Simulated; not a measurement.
**MnSe2: from a guess to a relaxed structure**

Aim: relax a trial structure of MnSe2 and see where it ends.

Computed with an electronic-structure code (DFT PBE+D3(BJ), scalar-relativistic, plane waves, PAW, unless a step's input says otherwise).

**1. Starting point**

The structure is trigonal, space group P-3m1 (No. 164). Conventional cell: a = 3.865 Å, b = 3.865 Å, c = 12.637 Å, α = 90.00°, β = 90.00°, γ = 120.00°. Mn (site symmetry 3m) has 6 Se at 2.74 Å as nearest neighbours. Se (site symmetry 3m) is surrounded by 3 Mn at 2.74 Å.

Structure file:

```
Mn Se
1.0
     3.86537    0.00000    0.00000
    -1.93269    3.34751    0.00000
     0.00000    0.00000   12.63698
Mn Se
2 4
Cartesian
  0.0000 2.2317 9.4777
  1.9327 1.1158 3.1592
  0.0000 0.0000 11.0620
  1.9327 1.1158 7.8935
  0.0000 0.0000 1.5750
  0.0000 2.2317 4.7435
```

Recipe of the guess: sheets of the MnI2 type stacked in turn (P-3m1, No. 164). Its size is a rough estimate.

**2. A first look at the guess**

Input file input.yaml:

```yaml
crystal:
  lattice:
    - [3.86537315, 0.0, 0.0]
    - [-1.93268657, 3.34751134, 0.0]
    - [0.0, 0.0, 12.63697932]
  atoms:
    - { symbol: Mn, position: [0.33333333, 0.66666667, 0.75], spin: 4.0 }
    - { symbol: Mn, position: [0.66666667, 0.33333333, 0.25], spin: 4.0 }
    - { symbol: Se, position: [0.0, 0.0, 0.87536578] }
    - { symbol: Se, position: [0.66666667, 0.33333333, 0.62463422] }
    - { symbol: Se, position: [0.0, 0.0, 0.12463422] }
    - { symbol: Se, position: [0.33333333, 0.66666667, 0.37536578] }
basis:
  ecutwfc: 420
kpoints:
  mp_grid: { grid: [6, 6, 2] }
hamiltonian:
  xc: pbe
  dispersion: d3bj
scf:
  occupations: { method: gaussian, width: 0.1 }
  lower_state_search: "off"
output:
  forces: true
  stress: true
  eigenvalues: true
  populations: true
magnetization:
  spin_polarized: true
```

Command:

```bash
dft run input.yaml --threads 1 --pin off --max-ram 2560MiB --backend cpu --events-out ev --progress --plain --runs-dir out
```

Standard output, cut to the lines that bear on the results:

```text
[...]
SCF converged after 15 iterations
Magnetization: 6.1433 μB (50.0717 up, 43.9283 down)
Absolute magnetization: 9.3200 μB (∫|ρ↑−ρ↓|, with the PAW one-centre terms)
Spin contamination: 1.0771 ħ² per cell (⟨S²⟩ above its minimum at these occupations)
Per-site moments (μB) at R_I (Å): [(3.6911028543708206, 1.1289395789998784), (3.6911028543708193, 1.1289395789998786), (-0.2916810814457305, 1.1289395789998788), (-0.30110137986820806, 1.1289395789998784), (-0.29168108144573024, 1.1289395789998786), (-0.3011013798682097, 1.1289395789998786)]
Free energy (F): -29676.848002 eV
[...]
E sigma→0 (E₀):  -29676.835182 eV
Entropy (-TS):   -0.025640 eV (-4.273 meV/atom)
[...]
  atom   4  Se     0.00000000     0.00000000     1.57536520
  atom   5  Se     0.00000000     0.00000000     1.57590027
  atom   6  Se    -0.00000000    -0.00000000    -1.57536520
[...]
--- Stress (GPa, compression-positive) ---
      -11.590976       0.000000      -0.000000
       -0.000000     -11.590976      -0.000000
       -0.000000      -0.000000     -12.571183
  P = ⅓ Tr σ = -11.9177 GPa (-119.177 kbar)
--- Band table (eV; the first three rows and the last of 28) ---
[...]
--- Löwdin populations: 6 sites ---
  site symbol       q [e]    m [muB]
     0     Mn     14.0329     3.8808
     1     Mn     14.0329     3.8808
     2     Se     16.3931    -0.4101
     3     Se     16.4011    -0.4246
     4     Se     16.3931    -0.4101
     5     Se     16.4011    -0.4246
  spilling = 0.003678 (of n_electrons = 94.000000)
```

Wall time 23 s (1 thread of Arm Neoverse V2, shared host); peak memory 0.55 GiB.

Per atom:

```
atom  moment in the atom's sphere (μB)  Löwdin electrons
 Mn1                              3.69             14.03
 Mn2                              3.69             14.03
 Se3                             -0.29             16.39
 Se4                             -0.30             16.40
 Se5                             -0.29             16.39
 Se6                             -0.30             16.40
```

The Löwdin counts miss 0.35 of the 94 electrons, which the atomic orbitals do not span, so they are no charges.

The probe gives pressure -11.9 GPa, largest force 1.58 eV/Å, gap on this mesh none (metal). A cheap, loose relaxation comes first.

**3. Coarse relaxation**

input.yaml, as its differences from that of step 2:

```diff
@@ -29 +29,6 @@
   spin_polarized: true
+relax:
+  adjacent_minimum: "off"
+  f_tol: 0.04
+  max_steps: 70
+  cell: { stress_tol: 0.4 }
```

Command:

```bash
dft run input.yaml --threads 1 --pin off --max-ram 2560MiB --backend cpu --events-out ev --progress --plain --runs-dir out
```

Standard output:

```text
Warning: RAYON_NUM_THREADS=1 ignored (pool sized by the plan → 1); use --threads N
Engine: dft, aarch64-unknown-linux-gnu
Pseudopotentials: kind: paw
Pseudopotential: Mn, paw, valence charge 15, recommended cutoff 420 eV (normal), Mn.paw
Pseudopotential: Se, paw, valence charge 16, recommended cutoff 420 eV (normal), Se.paw
Functional definition: PBE
  parameter kappa = 0.804
  parameter beta = 0.06672455060314922
  exchange = pbe_x(kappa = kappa, mu = beta*pi^2/3)
  correlation = pbe_c(beta = beta)
Crystal: 6 atoms, lattice volume = 163.515 Å³
Basis set: ecut = 420 eV, 3235 PW (Γ), exchange–correlation on 54×54×180 points (8 copies of the dense FFT grid, shifted against one another)
Bands: 62, of which v1, the nominal top of the filled ones, is band 47 counted from 1 (46 counted from 0)
Symmetry: 12 space group operations
Space group: P-3m1 (ITA 164), of the structure as read, at distance tolerance 5.5e-5 Å
Magnetic group: BNS 164.85 (UNI 1315), of the structure as read, at distance tolerance 5.5e-5 Å
k-points: 14 of 72
Non-local potential: Mn, projectors of the file, l = 0: 3, l = 1: 2, l = 2: 3, l = 3: 1
Non-local potential: Se, projectors of the file, l = 0: 2, l = 1: 2, l = 2: 3, l = 3: 1
PAW form: soft (Blöchl's): semilocal exchange-correlation on the pseudo side does not see the compensation charge
PAW one-centre angular grid: Mn, 590 points (default); XC on 64 Gauss nodes
PAW one-centre angular grid: Se, 590 points (default); XC on 64 Gauss nodes
Initial density: superposition of atomic densities (chi_scale 0.1, normalization cell, long waves kept (reshape's long-wave potential 0.11 eV rms))
Starting moments: Σ|m| = 8 μB on 2 of 6 sites
Initial wavefunctions: pseudopotential atomic-orbital guess
Functional: x = pbe(κ = 0.804, μ = 0.2195149727645171), c = pbe(β = 0.06672455060314922)
SCF iter   1: F=—  HF=-29688.433443 eV  |F-HF|=—  |Δ(HF+E_count)|=         —  Δρ=2.59e-1 (↑6.67e-2 ↓2.59e-1)  dr2=2.51e2  dr2_m=1.57e1  M=2.056 μB ∫|m|=2.473 μB  β_m=0.30  ethr=3.10e-3  ⟨swp⟩=5.7  Hψ=5946  notcnv=0  defer=32
preconditioner: auto → Kerker (q_TF=auto, 2.488 Å⁻¹)  [metal: Δε(μ)=0.030 eV  Ē_g=8.743 eV  σ=0.100 eV  W_gap=0.17  n_scr=52 (ndim 8)  ℏωp=17.9 eV  f_vac=0.091  D(μ)=6.29/eV (n_scr^D=52)]
spin=Collinear: Kerker preconditioning applied to the charge; magnetization (m = ρ↑ − ρ↓) channel mixes plain (no charge-response kernel on spin).
SCF iter   2: F=—  HF=-29687.603374 eV  |F-HF|=—  |Δ(HF+E_count)|=   8.30e-1  Δρ=1.55e-1 (↑1.55e-1 ↓7.23e-2)  dr2=7.44e1  dr2_m=3.09e0  M=6.000 μB ∫|m|=6.995 μB  β_m=0.30  ethr=3.10e-3  ⟨swp⟩=4.0  Hψ=4117  notcnv=0  defer=198
preconditioner: auto → Resta (q_TF=auto, 2.488 Å⁻¹)  ε∞=4.8  [insulator: Δε(μ)=0.498 eV  Ē_g=9.198 eV  σ=0.100 eV  W_gap=1.00  n_scr=52 (ndim 8)  ℏωp=17.9 eV  f_vac=0.071  D(μ)=0.00/eV (n_scr^D=0)  ε∞_Penn≈4.8]
spin=Collinear: Resta preconditioning applied to the charge; magnetization (m = ρ↑ − ρ↓) channel mixes plain (no charge-response kernel on spin).
SCF iter   3: F=—  HF=-29678.081649 eV  |F-HF|=—  |Δ(HF+E_count)|=    9.52e0  Δρ=5.21e-2 (↑5.21e-2 ↓3.88e-2)  dr2=1.05e1  dr2_m=2.45e-1  M=6.085 μB ∫|m|=8.516 μB  β_m=0.30  ethr=3.10e-3  ⟨swp⟩=4.0  Hψ=3957  notcnv=0  defer=191
SCF iter   4: F=—  HF=-29678.676405 eV  |F-HF|=—  |Δ(HF+E_count)|=   5.95e-1  Δρ=7.16e-2 (↑5.32e-2 ↓7.16e-2)  dr2=3.05e1  dr2_m=2.08e-1  M=5.409 μB ∫|m|=7.251 μB  β_m=0.30  ethr=3.10e-3  ⟨swp⟩=3.9  Hψ=4047  notcnv=0  defer=188
SCF iter   5: F=—  HF=-29676.861976 eV  |F-HF|=—  |Δ(HF+E_count)|=    1.81e0  Δρ=2.07e-2 (↑8.21e-3 ↓2.07e-2)  dr2=1.55e0  dr2_m=9.65e-2  M=6.211 μB ∫|m|=8.817 μB  β_m=0.30  ethr=3.10e-3  ⟨swp⟩=3.0  Hψ=3282  notcnv=0  defer=189
Mixer restart at iter 5: flushing history
spin-set hold released at iteration 5 (the charge has settled, or the pull on large starting moments outlasts its swing): the magnetisation degrees of freedom join the quasi-Newton model from the next iteration; the mixer history was flushed
SCF iter   6: F=—  HF=-29676.861129 eV  |F-HF|=—  |Δ(HF+E_count)|=   8.46e-4  Δρ=1.91e-2 (↑1.91e-2 ↓5.74e-3)  dr2=7.82e-1  dr2_m=1.27e-1  M=6.325 μB ∫|m|=8.822 μB  β_m=0.25  ethr=1.65e-3  ⟨swp⟩=2.5  Hψ=2329  notcnv=0  defer=186
SCF iter   7: F=—  HF=-29676.796359 eV  |F-HF|=—  |Δ(HF+E_count)|=   6.48e-2  Δρ=8.94e-3 (↑6.05e-3 ↓8.94e-3)  dr2=3.45e-2  dr2_m=7.72e-2  M=6.260 μB ∫|m|=8.944 μB  β_m=0.16  ethr=8.32e-4  ⟨swp⟩=2.0  Hψ=1986  notcnv=0  defer=186
SCF iter   8: F=—  HF=-29676.819278 eV  |F-HF|=—  |Δ(HF+E_count)|=   2.29e-2  Δρ=5.88e-3 (↑5.61e-3 ↓5.88e-3)  dr2=2.98e-2  dr2_m=4.38e-2  M=6.247 μB ∫|m|=9.034 μB  β_m=0.34  ethr=3.67e-5  ⟨swp⟩=1.1  Hψ=1805  notcnv=0  defer=184
SCF iter   9: F=—  HF=-29676.846180 eV  |F-HF|=—  |Δ(HF+E_count)|=   2.69e-2  Δρ=7.26e-4 (↑6.62e-4 ↓7.26e-4)  dr2=6.41e-3  dr2_m=4.50e-4  M=6.164 μB ∫|m|=9.289 μB  β_m=0.37  ethr=3.17e-5  ⟨swp⟩=2.0  Hψ=2168  notcnv=0  defer=184
SCF iter  10: F=—  HF=-29676.846835 eV  |F-HF|=—  |Δ(HF+E_count)|=   6.56e-4  Δρ=4.80e-4 (↑3.82e-4 ↓4.80e-4)  dr2=5.72e-4  dr2_m=1.90e-4  M=6.158 μB ∫|m|=9.318 μB  β_m=0.69  ethr=6.82e-6  ⟨swp⟩=1.3  Hψ=1564  notcnv=0  defer=184
SCF iter  11: F=—  HF=-29676.847946 eV  |F-HF|=—  |Δ(HF+E_count)|=   1.11e-3  Δρ=1.91e-4 (↑1.91e-4 ↓1.38e-4)  dr2=5.92e-5  dr2_m=3.65e-5  M=6.144 μB ∫|m|=9.370 μB  β_m=0.69  ethr=6.08e-7  ⟨swp⟩=2.0  Hψ=2090  notcnv=0  defer=184
SCF iter  12: F=—  HF=-29676.847981 eV  |F-HF|=—  |Δ(HF+E_count)|=   3.42e-5  Δρ=8.27e-5 (↑5.06e-5 ↓8.27e-5)  dr2=7.65e-6  dr2_m=5.38e-6  M=6.143 μB ∫|m|=9.377 μB  β_m=0.84  ethr=6.30e-8  ⟨swp⟩=2.0  Hψ=2081  notcnv=0  defer=184
SCF iter  13: F=—  HF=-29676.848001 eV  |F-HF|=—  |Δ(HF+E_count)|=   2.02e-5  Δρ=2.22e-5 (↑2.08e-5 ↓2.22e-5)  dr2=7.21e-7  dr2_m=6.27e-7  M=6.143 μB ∫|m|=9.379 μB  β_m=0.76  ethr=8.14e-9  ⟨swp⟩=2.2  Hψ=2660  notcnv=0  defer=184
SCF iter  14: F=—  HF=-29676.848002 eV  |F-HF|=—  |Δ(HF+E_count)|=   1.22e-6  Δρ=1.36e-5 (↑1.36e-5 ↓6.79e-6)  dr2=6.10e-7  dr2_m=5.20e-8  M=6.143 μB ∫|m|=9.380 μB  β_m=0.88  ethr=7.67e-10  ⟨swp⟩=2.0  Hψ=2734  notcnv=0  defer=184
SCF iter  15: F=-29676.848002 eV  HF=-29676.848002 eV  |F-HF|=6.93e-8  |Δ(HF+E_count)|=   8.28e-8  Δρ=5.06e-6 (↑5.06e-6 ↓3.01e-6)  dr2=9.62e-8  dr2_m=4.80e-9  M=6.143 μB ∫|m|=9.380 μB  ethr=1.06e-10  ⟨swp⟩=9.4  Hψ=7622  notcnv=0
SCF 1 converged in 15 iterations: F = -29676.848002 eV  dr2 = 9.62e-8
relax step   1: F+E_penalty+E_count = -29676.84800203 eV  Δ(F+E_penalty+E_count) = +0.000e0 eV  max|allowed force component| = 1.576e0 eV/Å  Δτ_max = 0.0000 Å  P = -11.918 GPa  Ω = 163.515 Å³  (15 SCF iters, dr2 threshold 1.00e-7 eV, accepted)
[... from here on, the SCF cycles and remarks between the steps are left out ...]
relax step   2: F+E_penalty+E_count = -29678.76378620 eV  Δ(F+E_penalty+E_count) = -1.916e0 eV  max|allowed force component| = 3.320e-1 eV/Å  Δτ_max = 0.1555 Å  P = -5.285 GPa  Ω = 141.688 Å³  energy of the carried Pulay correction = +2.574e-3 eV  (12 SCF iters, dr2 threshold 6.00e-7 eV, accepted)
relax step   3: F+E_penalty+E_count = -29678.61475921 eV  Δ(F+E_penalty+E_count) = +1.490e-1 eV  max|allowed force component| = 4.839e-1 eV/Å  Δτ_max = 0.0519 Å  P = +1.657 GPa  Ω = 125.332 Å³  energy of the carried Pulay correction = +4.759e-3 eV  (16 SCF iters, dr2 threshold 6.00e-7 eV, rejected (line search))
relax step   4: F+E_penalty+E_count = -29678.56390277 eV  Δ(F+E_penalty+E_count) = +1.999e-1 eV  max|allowed force component| = 7.286e-2 eV/Å  Δτ_max = 0.0208 Å  P = -2.224 GPa  Ω = 133.782 Å³  energy of the carried Pulay correction = +3.600e-3 eV  (15 SCF iters, rejected (line search))
relax step   5: F+E_penalty+E_count = -29678.57306889 eV  Δ(F+E_penalty+E_count) = +1.907e-1 eV  max|allowed force component| = 1.944e0 eV/Å  Δτ_max = 0.0107 Å  P = +15.372 GPa  Ω = 137.604 Å³  energy of the carried Pulay correction = +3.098e-3 eV  (14 SCF iters, rejected (line search))
relax step   6: F+E_penalty+E_count = -29678.81497521 eV  Δ(F+E_penalty+E_count) = -5.119e-2 eV  max|allowed force component| = 3.335e-1 eV/Å  Δτ_max = 0.0233 Å  P = -4.678 GPa  Ω = 139.679 Å³  energy of the carried Pulay correction = +2.830e-3 eV  (13 SCF iters, accepted)
relax step   7: F+E_penalty+E_count = -29678.57005285 eV  Δ(F+E_penalty+E_count) = +2.449e-1 eV  max|allowed force component| = 2.136e-1 eV/Å  Δτ_max = 0.0972 Å  P = +1.980 GPa  Ω = 132.495 Å³  energy of the carried Pulay correction = +3.773e-3 eV  (14 SCF iters, dr2 threshold 6.00e-7 eV, rejected (line search))
relax step   8: F+E_penalty+E_count = -29678.73131084 eV  Δ(F+E_penalty+E_count) = +8.366e-2 eV  max|allowed force component| = 2.938e0 eV/Å  Δτ_max = 0.0450 Å  P = +26.176 GPa  Ω = 135.574 Å³  energy of the carried Pulay correction = +3.363e-3 eV  (15 SCF iters, rejected (line search))
relax step   9: F+E_penalty+E_count = -29678.83955685 eV  Δ(F+E_penalty+E_count) = -2.458e-2 eV  max|allowed force component| = 3.031e-1 eV/Å  Δτ_max = 0.0231 Å  P = -3.996 GPa  Ω = 138.362 Å³  energy of the carried Pulay correction = +2.999e-3 eV  (14 SCF iters, accepted)
relax step  10: F+E_penalty+E_count = -29678.86354547 eV  Δ(F+E_penalty+E_count) = -2.399e-2 eV  max|allowed force component| = 7.004e-1 eV/Å  Δτ_max = 0.0487 Å  P = +5.449 GPa  Ω = 135.346 Å³  energy of the carried Pulay correction = +3.393e-3 eV  (10 SCF iters, dr2 threshold 6.00e-7 eV, accepted)
relax step  11: F+E_penalty+E_count = -29678.88215439 eV  Δ(F+E_penalty+E_count) = -1.861e-2 eV  max|allowed force component| = 2.048e-2 eV/Å  Δτ_max = 0.0736 Å  P = -0.874 GPa  Ω = 134.807 Å³  energy of the carried Pulay correction = +3.464e-3 eV  (10 SCF iters, dr2 threshold 6.00e-7 eV, accepted)
relax step  12: F+E_penalty+E_count = -29678.88210978 eV  Δ(F+E_penalty+E_count) = +4.461e-5 eV  max|allowed force component| = 2.650e-1 eV/Å  Δτ_max = 0.0586 Å  P = +2.033 GPa  Ω = 133.001 Å³  energy of the carried Pulay correction = +3.705e-3 eV  (10 SCF iters, dr2 threshold 6.00e-7 eV, rejected (line search))
relax step  13: F+E_penalty+E_count = -29678.88559714 eV  Δ(F+E_penalty+E_count) = -3.443e-3 eV  max|allowed force component| = 7.049e-2 eV/Å  Δτ_max = 0.0212 Å  P = +0.303 GPa  Ω = 133.463 Å³  energy of the carried Pulay correction = +3.643e-3 eV  (13 SCF iters, accepted)
relax step  14: F+E_penalty+E_count = -29678.88601357 eV  Δ(F+E_penalty+E_count) = -4.164e-4 eV  max|allowed force component| = 6.569e-2 eV/Å  Δτ_max = 0.0073 Å  P = +0.464 GPa  Ω = 132.966 Å³  energy of the carried Pulay correction = +3.709e-3 eV  (8 SCF iters, dr2 threshold 3.11e-7 eV, accepted)
relax step  15: F+E_penalty+E_count = -29678.88618206 eV  Δ(F+E_penalty+E_count) = -1.685e-4 eV  max|allowed force component| = 1.314e-2 eV/Å  Δτ_max = 0.0042 Å  P = -0.135 GPa  Ω = 132.866 Å³  energy of the carried Pulay correction = +3.723e-3 eV  (6 SCF iters, dr2 threshold 5.53e-7 eV, accepted)
relax step  16: F+E_penalty+E_count = -29678.88211056 eV  Δ(F+E_penalty+E_count) = +4.071e-3 eV  max|allowed force component| = 1.344e-2 eV/Å  Δτ_max = 0.0000 Å  P = -0.136 GPa  Ω = 132.866 Å³  stress off target by 1.89e-1 GPa  SCF on the basis re-selected at this cell (its energy is not comparable with the rows above)  (9 SCF iters)
basis re-selected at this cell: Δ(F+E_penalty+E_count) = +4.071e-3 eV, ΔP = -0.002 GPa vs the last step (what re-selecting the basis moved, of the pressure what is left beyond the Pulay correction that the steps carried, after the strain that the cell walked since its last selection, with what the two solves' SCF thresholds leave and, on support functions, any second-order correction that the steps lacked; it is no measure of the basis error at this ecutwfc). The dense FFT grid was sized anew with the basis: this SCF ran on 25×25×80 points, the steps before it on 27×27×90, so part of this shift can come from that change (see relax.cell in the input reference). This SCF's stress stands 1.89e-1 GPa from its target on what of the cell is left free (relax.cell.stress_tol is 4.00e-1 GPa) and its largest allowed force component is 1.34e-2 eV/Å (relax.f_tol is 4.00e-2 eV/Å): within both
SCF converged after 9 iterations
Magnetization: 6.0650 μB (50.0325 up, 43.9675 down)
Absolute magnetization: 7.2581 μB (∫|ρ↑−ρ↓|, with the PAW one-centre terms)
Spin contamination: 0.3848 ħ² per cell (⟨S²⟩ above its minimum at these occupations)
Per-site moments (μB) at R_I (Å): [(3.107807086571759, 1.0397331435859392), (3.107807086571759, 1.039733143585939), (-0.09550889628920733, 1.0397331435859392), (-0.1077701094645264, 1.0428140062336977), (-0.0955088962892078, 1.039733143585939), (-0.10777010946452661, 1.0428140062336975)]
Free energy (F): -29678.882111 eV
Harris-Foulkes:  -29678.882111 eV  (|F-HF|=3.49e-10)
Internal energy: -29678.867071 eV  (E = F + TS)
E sigma→0 (E₀):  -29678.874591 eV
Entropy (-TS):   -0.015040 eV (-2.507 meV/atom)
Fermi energy:    9.146662 eV
--- Per-component energies (eV) ---
  E_band       = -2145.140821
  E_kinetic    = 1072.709732
  E_local      = -15160.324213  (includes V_loc(G=0)·N_el)
  E_nonlocal   = -1893.386727
  E_hartree    = 7120.247771
  E_xc         = -640.580542
  E_vxc        = -678.827063  (∫ρ·V_xc dr)
  E_paw        = -10248.343746  (= ΣΔE_a)
  E_vpaw       = 274.196259  (= ΣTr[D̂ρ^β])
  E_aug_tail   = -0.002416  (compensation charges beyond the density's cutoff)
  E_ewald      = -9926.882315
  E_disp       = -2.304615  (pairwise vdW)
  E_smearing   = -0.015040  (= −TS)
  E_closure    = -0.000000  (closes the sum)
  Σ components = -29678.882111   (vs F -29678.882111, Δ=0.00e0)
--- Forces (eV/Å), atoms counted from 1 ---
  atom   1  Mn     0.00000000     0.00000000    -0.00222400
  atom   2  Mn     0.00000000    -0.00000000     0.00222400
  atom   3  Se     0.00000000     0.00000000    -0.00545049
  atom   4  Se    -0.00000000    -0.00000000     0.01344059
  atom   5  Se    -0.00000000    -0.00000000     0.00545049
  atom   6  Se     0.00000000     0.00000000    -0.01344059
  max |Σ_I F_I| component: 5.78e-19 eV/Å
--- Stress (GPa, compression-positive) ---
       -0.188553       0.000000       0.000000
       -0.000000      -0.188553       0.000000
        0.000000       0.000000      -0.032056
  P = ⅓ Tr σ = -0.1364 GPa (-1.364 kbar)
--- Band table (eV; the first three rows and the last of 28) ---
  k-point 0 ↑: bands = ["-72.4973", "-72.4972", "-41.2195", "-41.2195", "-41.2195", "-41.2195", "-41.2182", "-41.2182", "-38.5515", "-38.5488", "-38.5486", "-38.5486", "-38.5480", "-38.5480", "-38.5332", "-38.5332", "-38.5332", "-38.5332", "-38.5286", "-38.5286", "-38.5283", "-38.5282", "-38.5282", "-38.5282", "-38.5206", "-38.5206", "-38.5204", "-38.5204", "-5.1000", "-4.7291", "-3.9829", "-3.3701", "3.3795", "4.7287", "5.1743", "5.1743", "5.1762", "5.1762", "6.2557", "6.2557", "6.2604", "6.2604", "6.7094", "6.8176", "7.5092", "9.0177", "9.0177", "9.0374", "9.0374", "9.6814", "10.6017", "10.6017", "10.6289", "10.6289", "13.9646", "14.1738", "14.2997", "15.6770", "16.8385", "16.8385", "17.0843", "17.0843"]
[... 3 lines left out ...]
--- Relaxed structure (15 steps of the walk, 9 accepted, 1 SCFs on fresh bases) ---
  F+E_penalty+E_count = -29678.88211056 eV   max|allowed force component| = 1.344e-2 eV/Å   (the final SCF, on the basis selected at the relaxed cell)
  cell:  # Å, volume = 132.8665 Å³
    - [3.6305346688211184, -2.71136842302614e-9, -9.989592474998967e-18]
    - [-1.8152673320624453, 3.1441352538748966, -9.989592474998942e-18]
    - [-3.265875475483353e-17, -5.656662244974192e-17, 11.639748125450666]
  atoms:
    - { symbol: Mn, position: [0.3333333333333332, 0.6666666666666665, 0.7425234474342938] }
    - { symbol: Mn, position: [0.6666666666666665, 0.33333333333333326, 0.2574765525657062] }
    - { symbol: Se, position: [-1.5214678816263854e-18, -1.5214678816263885e-18, 0.862790375491527] }
    - { symbol: Se, position: [0.6666666666666665, 0.33333333333333326, 0.6211049723271209] }
    - { symbol: Se, position: [1.5214678816263904e-18, 1.5214678816263908e-18, 0.13720962450847296] }
    - { symbol: Se, position: [0.3333333333333332, 0.6666666666666665, 0.37889502767287897] }
--- Löwdin populations: 6 sites ---
  site symbol       q [e]    m [muB]
     0     Mn     14.1356     3.3095
     1     Mn     14.1356     3.3095
     2     Se     16.3410    -0.1414
     3     Se     16.3403    -0.1585
     4     Se     16.3410    -0.1414
     5     Se     16.3403    -0.1585
  spilling = 0.003895 (of n_electrons = 94.000000)
```

It took 4.8 min on 1 thread of Arm Neoverse V2, shared host; peak memory 0.57 GiB.

Relaxation path:

| step | energy from step 1 (eV/cell) | largest force component (eV/Å) | pressure (GPa) | volume (Å³) |
| --- | --- | --- | --- | --- |
| 1 | 0.0000 | 1.5759 | -11.92 | 163.51 |
| 2 | -1.9158 | 0.3320 | -5.28 | 141.69 |
| 3 | -1.7668 | 0.4839 | 1.66 | 125.33 |
| 4 | -1.7159 | 0.0729 | -2.22 | 133.78 |
| 5 | -1.7251 | 1.9442 | 15.37 | 137.60 |
| 6 | -1.9670 | 0.3335 | -4.68 | 139.68 |
| 7 | -1.7221 | 0.2136 | 1.98 | 132.50 |
| 8 | -1.8833 | 2.9380 | 26.18 | 135.57 |
| 9 | -1.9916 | 0.3031 | -4.00 | 138.36 |
| 10 | -2.0155 | 0.7004 | 5.45 | 135.35 |
| 11 | -2.0342 | 0.0205 | -0.87 | 134.81 |
| 12 | -2.0341 | 0.2650 | 2.03 | 133.00 |
| 13 | -2.0376 | 0.0705 | 0.30 | 133.46 |
| 14 | -2.0380 | 0.0657 | 0.46 | 132.97 |
| 15 | -2.0382 | 0.0131 | -0.13 | 132.87 |
| 16 | -2.0341 | 0.0134 | -0.14 | 132.87 |

Step 1 is the start. Step 16 repeats the geometry before it on a plane-wave basis chosen anew for that cell, so its energy need not be comparable with the rows above. Steps 3, 4, 5, 7, 8, 12 were tried and not accepted.

|  | before | after | change |
| --- | --- | --- | --- |
| a (Å) | 3.865 | 3.631 | -6.1 % |
| b (Å) | 3.865 | 3.631 | -6.1 % |
| c (Å) | 12.637 | 11.640 | -7.9 % |
| volume (Å³/atom) | 27.25 | 22.14 | -18.7 % |
| shortest distance (Å) | 2.737 | 2.521 | -7.9 % |
| space group (0.01 Å) | P-3m1 | P-3m1 | same |

Forces and stress were held to the start's 12 operations: a distortion of lower symmetry was not tested.

Per atom:

```csv
atom,moment in the atom's sphere (μB),Löwdin electrons
Mn1,3.11,14.14
Mn2,3.11,14.14
Se3,-0.10,16.34
Se4,-0.11,16.34
Se5,-0.10,16.34
Se6,-0.11,16.34
```

The Löwdin counts miss 0.37 of the 94 electrons, which the atomic orbitals do not span, so they are no charges.

(Continued in part 2 of 3.)
